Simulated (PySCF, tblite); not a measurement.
# C₅H₇BF₃P: geometry, infrared bands and NMR shifts

Wanted: the infrared bands and NMR shifts of C₅H₇BF₃P (`[BH3-][P@+](C)(C#C)C(F)=C(F)F`), by calculation.

Computed with tblite 0.8.0 and PySCF 2.14.0, with density-fitted response routines of our own, on a single molecule in the gas phase. Atoms count from 0, in the outputs and in this text.

### Step 1. The molecule as given

17 atoms, charge 0, multiplicity 1; geometry from: force field or distance geometry start.

Bonds of the start (Å): B0–P1 1.91, P1–C2 1.81, P1–C3 1.77, C3–C4 1.19, P1–C5 1.79, C5–F6 1.35, C5–C7 1.34, C7–F8 1.36, C7–F9 1.35, B0–H10 1.18, B0–H11 1.20, B0–H12 1.20, C2–H13 1.12, C2–H14 1.09, C2–H15 1.12, C4–H16 1.06.

### Step 2. Optimising the geometry with GFN2-xTB

Job settings and geometry (Å):

```
{"job": {"kind": "relax", "xc": "GFN2-xTB", "basis": "xTB"}, "charge": 0, "multiplicity": 1}
B      0.361200    -0.634100     1.756500
P      0.089300    -0.274700    -0.097100
C     -0.040400    -1.859900    -0.970200
C      1.481500     0.614200    -0.724100
C      2.430000     1.211400    -1.137200
C     -1.408100     0.685300    -0.331300
F     -2.419600     0.155700    -1.058800
C     -1.526500     1.919100     0.188200
F     -2.673200     2.612500    -0.019600
F     -0.536500     2.481700     0.912700
H      1.191400    -1.465300     1.886700
H     -0.671300    -1.023700     2.234800
H      0.688600     0.367800     2.321000
H     -0.192800    -1.662000    -2.058400
H      0.873600    -2.440600    -0.827200
H     -0.919500    -2.424300    -0.567700
H      3.265300     1.749000    -1.518100
```

Command:

```
> OMP_NUM_THREADS=1 python probes_run.py task.json out
```

The driver reads the jobs from task.json and runs them one after another.

Output:

```text
step      E/eV     max force
  0    -873.32170    2.527
  1    -873.49306    3.282
  2    -873.61408    2.218
  3    -873.72830    0.864
  4    -873.77323    0.529
  5    -873.79153    0.369
  6    -873.80074    0.378
  7    -873.81096    0.267
  8    -873.81968    0.209
  9    -873.82694    0.188
 10    -873.83272    0.209
 11    -873.83781    0.169
 12    -873.84151    0.158
 13    -873.84443    0.127
 14    -873.84731    0.134
 15    -873.85088    0.154
 16    -873.85538    0.195
 17    -873.85991    0.191
 18    -873.86310    0.104
 19    -873.86519    0.103
 20    -873.86699    0.118
 21    -873.86907    0.130
 22    -873.87156    0.114
 23    -873.87384    0.105
 24    -873.87532    0.088
 25    -873.87623    0.083
 26    -873.87718    0.080
 27    -873.87833    0.113
 28    -873.87949    0.110
 29    -873.88041    0.082
 30    -873.88106    0.081
 31    -873.88165    0.072
 32    -873.88235    0.080
 33    -873.88309    0.073
 34    -873.88373    0.067
 35    -873.88423    0.051
 36    -873.88474    0.054
 37    -873.88534    0.069
 38    -873.88593    0.069
 39    -873.88636    0.046
 40    -873.88664    0.045
 41    -873.88689    0.047
 42    -873.88721    0.052
 43    -873.88761    0.052
 44    -873.88800    0.052
 45    -873.88837    0.058
 46    -873.88877    0.057
 47    -873.88928    0.082
 48    -873.88990    0.091
 49    -873.89054    0.073
 50    -873.89114    0.071
 51    -873.89182    0.071
 52    -873.89262    0.066
 53    -873.89337    0.069
 54    -873.89388    0.046
 55    -873.89418    0.035
 56    -873.89437    0.031
 57    -873.89458    0.043
 58    -873.89482    0.045
 59    -873.89503    0.026
 60    -873.89521    0.027
 61    -873.89539    0.042
 62    -873.89556    0.025
 63    -873.89572    0.040
 64    -873.89586    0.023
 65    -873.89598    0.027
 66    -873.89607    0.029
 67    -873.89621    0.027
 68    -873.89637    0.028
 69    -873.89651    0.024
 70    -873.89661    0.023
 71    -873.89667    0.020
 72    -873.89673    0.020
 73    -873.89679    0.023
 74    -873.89688    0.025
 75    -873.89699    0.027
 76    -873.89709    0.021
 77    -873.89717    0.023
 78    -873.89724    0.022
 79    -873.89734    0.030
 80    -873.89749    0.041
 81    -873.89765    0.038
 82    -873.89777    0.019
 83    -873.89782    0.013
 84    -873.89785    0.014
 85    -873.89788    0.015
 86    -873.89792    0.015
 87    -873.89795    0.011
 88    -873.89797    0.011
 89    -873.89798    0.010
 90    -873.89800    0.012
 91    -873.89804    0.015
 92    -873.89809    0.015
 93    -873.89815    0.016
 94    -873.89820    0.017
 95    -873.89826    0.018
 96    -873.89835    0.022
 97    -873.89845    0.021
 98    -873.89853    0.016
 99    -873.89858    0.016
100    -873.89860    0.013
101    -873.89863    0.013
102    -873.89867    0.014
103    -873.89871    0.018
104    -873.89873    0.016
105    -873.89873    0.022
106    -873.89874    0.003
```

Step by step: (not every step is listed)

```csv
step,energy from step 0 (eV),largest force (eV/Å)
0,0.0000,2.5275
1,-0.1714,3.2824
2,-0.2924,2.2176
3,-0.4066,0.8640
4,-0.4515,0.5290
5,-0.4698,0.3686
6,-0.4790,0.3781
7,-0.4893,0.2667
8,-0.4980,0.2094
17,-0.5382,0.1913
26,-0.5555,0.0803
35,-0.5625,0.0509
44,-0.5663,0.0518
53,-0.5717,0.0693
62,-0.5739,0.0245
71,-0.5750,0.0198
80,-0.5758,0.0412
89,-0.5763,0.0097
98,-0.5768,0.0162
101,-0.5769,0.0134
102,-0.5770,0.0141
103,-0.5770,0.0182
104,-0.5770,0.0160
105,-0.5770,0.0215
106,-0.5770,0.0033
```

Distances of close pairs at the start and the end, largest changes first:

```csv
bond,before (Å),after (Å),change (Å)
P1–C5,1.794,1.835,+0.041
C7–F8,1.356,1.323,-0.033
C2–H15,1.120,1.090,-0.030
C2–H13,1.116,1.089,-0.028
C7–F9,1.350,1.325,-0.025
C5–C7,1.344,1.327,-0.017
P1–C2,1.814,1.830,+0.016
C4–H16,1.064,1.052,-0.012
```

The next job starts from the end point, and lists it.

### Step 3. Harmonic vibrations with GFN2-xTB

Job settings and geometry (Å):

```
{"job": {"kind": "ir", "xc": "GFN2-xTB", "basis": "xTB"}, "charge": 0, "multiplicity": 1}
B      0.356757    -0.763985     1.991301
P      0.162438    -0.352710     0.130506
C     -0.068300    -1.752374    -1.026264
C      1.391115     0.606338    -0.689429
C      2.300694     1.238134    -1.157302
C     -1.324180     0.640547    -0.281809
F     -2.390765    -0.041744    -0.735497
C     -1.431743     1.935680    -0.012603
F     -2.491263     2.706442    -0.193623
F     -0.409160     2.637033     0.453202
H      1.339702    -1.433797     2.031300
H     -0.642545    -1.362655     2.242122
H      0.453340     0.278196     2.550999
H     -0.213080    -1.410067    -2.049709
H      0.817468    -2.383252    -0.969153
H     -0.932636    -2.330491    -0.701104
H      3.075158     1.800734    -1.592847
```

Output:

```text
mode    cm-1     km/mol
  1      31.8      1.09
  2      75.7      1.85
  3      88.4      2.95
  4     101.5      2.50
  5     130.8      0.60
  6     143.1      0.58
  7     150.7      1.07
  8     174.4      1.31
  9     181.3      0.31
 10     203.0      6.35
 11     264.9      5.50
 12     302.4      8.23
 13     327.7      6.88
 14     371.0      7.99
 15     409.3     19.00
 16     458.5      2.55
 17     471.6     13.09
 18     539.1     16.85
 19     641.3      5.22
 20     656.2     25.70
 21     674.0     24.26
 22     693.6     40.74
 23     723.7      9.97
 24     745.5      4.81
 25     783.5     62.68
 26     866.3     55.02
 27     885.6     74.49
 28     997.6    107.30
 29    1071.9    174.53
 30    1149.4    172.53
 31    1189.1     26.16
 32    1193.8     13.26
 33    1202.7    233.29
 34    1309.9      5.13
 35    1413.1      5.04
 36    1424.8      5.53
 37    1733.5    206.06
 38    2198.8     13.62
 39    2438.1    135.10
 40    2452.2    130.35
 41    2485.6    117.29
 42    3002.2      1.12
 43    3008.6      2.56
 44    3013.8      4.74
 45    3365.1     14.29
```

Which atoms move in the most intense modes:

```csv
cm⁻¹,km/mol,atoms
998,107.3,"C5 46 %, F8 26 %, C7 12 %, F9 11 %"
1072,174.5,"H11 28 %, H10 28 %, H12 28 %, B0 15 %"
1149,172.5,"C5 63 %, F6 26 %"
1203,233.3,"C7 68 %, F9 15 %, F8 10 %"
1734,206.1,"C7 55 %, C5 41 %"
2438,135.1,H11 92 %
2452,130.3,H10 93 %
2486,117.3,H12 93 %
```

### Step 4. Shielding tensors: PBE0/pcSseg-1

Settings changed since step 3:

```diff
@@ -1,2 +1,2 @@
-{"job": {"kind": "ir", "xc": "GFN2-xTB", "basis": "xTB"}, "charge": 0, "multiplicity": 1}
+{"job": {"kind": "nmr", "xc": "PBE0", "basis": "pcSseg-1"}, "charge": 0, "multiplicity": 1}
 B      0.356757    -0.763985     1.991301
```

Level: GIAO PBE0/pcSseg-1 NMR shielding, non-relativistic, gas phase.

Output:

```text
coarse grid: 15744 points
cycle   1  E = -859.3556334501  dE =  1.531e+00  |g| = 8.728e-01  |ddm| = 3.924e+00
cycle   2  E = -859.2240060664  dE =  1.316e-01  |g| = 1.255e+00  |ddm| = 1.965e+00
cycle   3  E = -859.5119615943  dE = -2.880e-01  |g| = 1.606e-01  |ddm| = 1.188e+00
cycle   4  E = -859.5162990071  dE = -4.337e-03  |g| = 6.836e-02  |ddm| = 1.958e-01
cycle   5  E = -859.5169985066  dE = -6.995e-04  |g| = 3.995e-02  |ddm| = 6.811e-02
cycle   6  E = -859.5173827283  dE = -3.842e-04  |g| = 6.487e-03  |ddm| = 3.466e-02
cycle   7  E = -859.5173917009  dE = -8.973e-06  |g| = 2.412e-03  |ddm| = 8.192e-03
final grid: 151592 points
cycle   8  E = -859.5981276723  dE = -5.647e-05  |g| = 8.611e-03  |ddm| = 4.063e-02
cycle   9  E = -859.5981193687  dE =  8.304e-06  |g| = 1.143e-02  |ddm| = 1.744e-02
cycle  10  E = -859.5981433677  dE = -2.400e-05  |g| = 1.607e-03  |ddm| = 1.018e-02
cycle  11  E = -859.5981438739  dE = -5.062e-07  |g| = 4.918e-04  |ddm| = 1.554e-03
cycle  12  E = -859.5981439176  dE = -4.373e-08  |g| = 2.666e-04  |ddm| = 5.284e-04
cycle  13  E = -859.5981439335  dE = -1.591e-08  |g| = 5.688e-05  |ddm| = 2.360e-04
cycle  14  E = -859.5981439343  dE = -7.524e-10  |g| = 1.532e-05  |ddm| = 6.987e-05
converged SCF energy = -859.5981439343

GIAO shielding tensors (ppm)
atom      isotropic    diamagn.    paramagn.     s11        s22        s33       span
  0 B      145.793     187.140     -41.346    138.233    142.665    156.482     18.248
  1 P      339.085     965.264    -626.178    266.382    335.790    415.085    148.704
  2 C      172.371     252.670     -80.299    160.696    168.440    187.976     27.280
  3 C      106.839     270.552    -163.713      8.953     13.720    297.844    288.892
  4 C       81.266     260.372    -179.106      4.947     11.553    227.299    222.352
  5 C       52.325     258.625    -206.300     13.199     58.909     84.869     71.670
  6 F      379.952     470.242     -90.290    303.636    401.586    434.635    130.998
  7 C       16.416     250.461    -234.044    -53.060     45.319     56.990    110.050
  8 F      251.747     469.020    -217.273    199.391    273.583    282.268     82.877
  9 F      271.880     475.703    -203.824    248.018    276.291    291.330     43.312
 10 H       30.759      27.836       2.923     27.333     29.195     35.750      8.417
 11 H       30.698      28.239       2.459     27.475     29.244     35.377      7.902
 12 H       30.514      28.014       2.499     26.866     29.866     34.809      7.943
 13 H       29.735      29.599       0.136     25.459     27.380     36.366     10.907
 14 H       29.937      28.852       1.085     25.885     27.443     36.484     10.600
 15 H       29.931      29.432       0.499     25.680     27.485     36.628     10.948
 16 H       29.071      34.202      -5.131     24.202     24.457     38.554     14.352
```

It took 38 s on 1 thread of Arm Neoverse V2, shared host; peak memory 0.93 GiB.

Shifts follow as δ = σ(reference) − σ, with reference shieldings (ppm) from runs at the same level and on the same kind of geometry: 1H TMS 31.72, 13C TMS 186.9, 19F CFCl3 170.9, 31P H3PO4 318.4, 11B BF3·OEt2 100.1. The references are single molecules in the gas phase. Atoms listed in one row are averaged.

```csv
atoms,environment,σ (ppm),δ (ppm),δ scaled to CDCl3
C7,fully substituted alkene carbon,16.4,170.5,164.5
C5,fully substituted alkene carbon,52.3,134.6,129.5
C4,terminal alkyne carbon,81.3,105.7,101.2
C3,alkyne carbon,106.8,80.1,76.2
C2,methyl carbon bonded to P,172.4,14.6,12.3
H16,hydrogen on a terminal alkyne carbon,29.07,2.65,2.60
"H13, H14, H15",hydrogen on a methyl carbon bonded to P,29.87,1.85,1.85
"H10, H11, H12",hydrogen on a boron bonded to P,30.66,1.06,–
B0,"boron bonded to P, 3 H",145.8,-45.7,–
P1,"phosphorus bonded to 3 C, B",339.1,-20.7,–
F8,vinylic fluorine,251.7,-80.8,–
F9,vinylic fluorine,271.9,-100.9,–
F6,vinylic fluorine,380.0,-209.0,–
```

The scaled column applies a straight-line fit of computed shieldings to shifts measured in CDCl3, and one for carbons that bear F (root-mean-square error 0.16 ppm for H, 1.9 ppm for C).

The run also stored atomic charges by several schemes (e):

```csv
atoms,Mulliken,IAO,Hirshfeld,ESP fit
B0,-0.11,-0.66,-0.16,-0.26
P1,0.43,1.10,0.39,0.75
C2,-0.41,-0.62,-0.14,-0.70
C3,0.02,-0.29,-0.10,-0.22
C4,-0.32,-0.15,-0.05,-0.24
C5,-0.04,-0.04,-0.01,-0.18
F6,-0.26,-0.25,-0.06,-0.09
C7,0.61,0.54,0.16,0.39
F8,-0.22,-0.22,-0.05,-0.11
F9,-0.22,-0.23,-0.04,-0.13
```

Mayer bond orders: B0–P1 0.82, P1–C2 1.05, P1–C3 0.85, C3–C4 2.58, P1–C5 0.85, C5–F6 0.94, C5–C7 1.71, C7–F8 1.04, C7–F9 1.02.

Orbitals, density, ELF and potential are computed afterwards from the orbital file.

Frontier orbitals at PBE0/pcSseg-1, with the share of their density that lies nearest to each atom:

```csv
orbital,energy (eV),lies on
HOMO,-7.84,"C5, C7 about 26 % each; F6 10 %; F8, F9 about 7 % each"
LUMO,-0.93,"C3, C4 about 24 % each; P1 16 %; H16 9 %"
```

ELF in a plane through or near 5 of the atoms.

Ten even steps from '0' (0.00) to '9' (1.00):
```
0000000000000000000000000000
0000000000000000000000000000
0000000000231000000000000000
0000000018999500000000000000
0000000018999732000000000000
0000000014742565300000000000
0000000024654886300000000000
0000000002673646200000000000
0000001210047996210000000000
0000014552004243340000000000
0000001573227432440000000000
0000222323867754410000000000
0001577447875200010000000000
0000245300210000111000000000
0000001000000000000000000000
0000000000000000000000000000
0000000000000000000000000000
0000000000000000000000000000
0000000000000000000000000000
0000000000000000000000000000
```
The map spans 11.7 Å across and 12.7 Å up, centred on the molecule. Atoms in the plane (x, y in Å): P1 (0.4, 0.0), C3 (-0.3, 1.6), C4 (-0.7, 2.8), C7 (-2.2, -0.9), H16 (-1.1, 3.7).

On the surface of density 0.002 e/bohr³ the electrostatic potential runs from -1.17 to 1.90 V.

### Step 5. Summary of results

| quantity | value |
| --- | --- |
| strongest single infrared mode (GFN2-xTB) | 1203 cm⁻¹, 233 km/mol |
| zero-point energy (GFN2-xTB) | 65.4 kcal/mol |
| 13C shifts against TMS (PBE0/pcSseg-1) | 170.5, 134.6, 105.7, 80.1, 14.6 ppm |
| 1H shifts against TMS (PBE0/pcSseg-1) | 2.65, 1.85, 1.06 ppm |
| 11B shifts against BF3·OEt2 (PBE0/pcSseg-1) | -45.7 ppm |
| 31P shifts against H3PO4 (PBE0/pcSseg-1) | -20.7 ppm |
| 19F shifts against CFCl3 (PBE0/pcSseg-1) | -80.8, -100.9, -209.0 ppm |
| surface potential, least and greatest | -1.17 V and 1.90 V |

Over 106 steps the energy fell by 0.577 eV; of the bonded pairs, P1–C5 changed most, 1.794 to 1.835 Å. No mode is imaginary among the 45: a minimum at this level. The strongest single mode, at 1203 cm⁻¹, moves mainly C7. GFN2-xTB is a fitted tight-binding method: band positions and strengths are rough. Its intensities can rank the bands wrongly. At PBE0/pcSseg-1: The widest tensor belongs to C3: span 289 ppm, with a paramagnetic part of -164 ppm. At PBE0/pcSseg-1, counted by nearest atom on the grid, the HOMO lies on C5, C7 about 26 % each; F6 10 %, the LUMO on C3, C4 about 24 % each; P1 16 %.
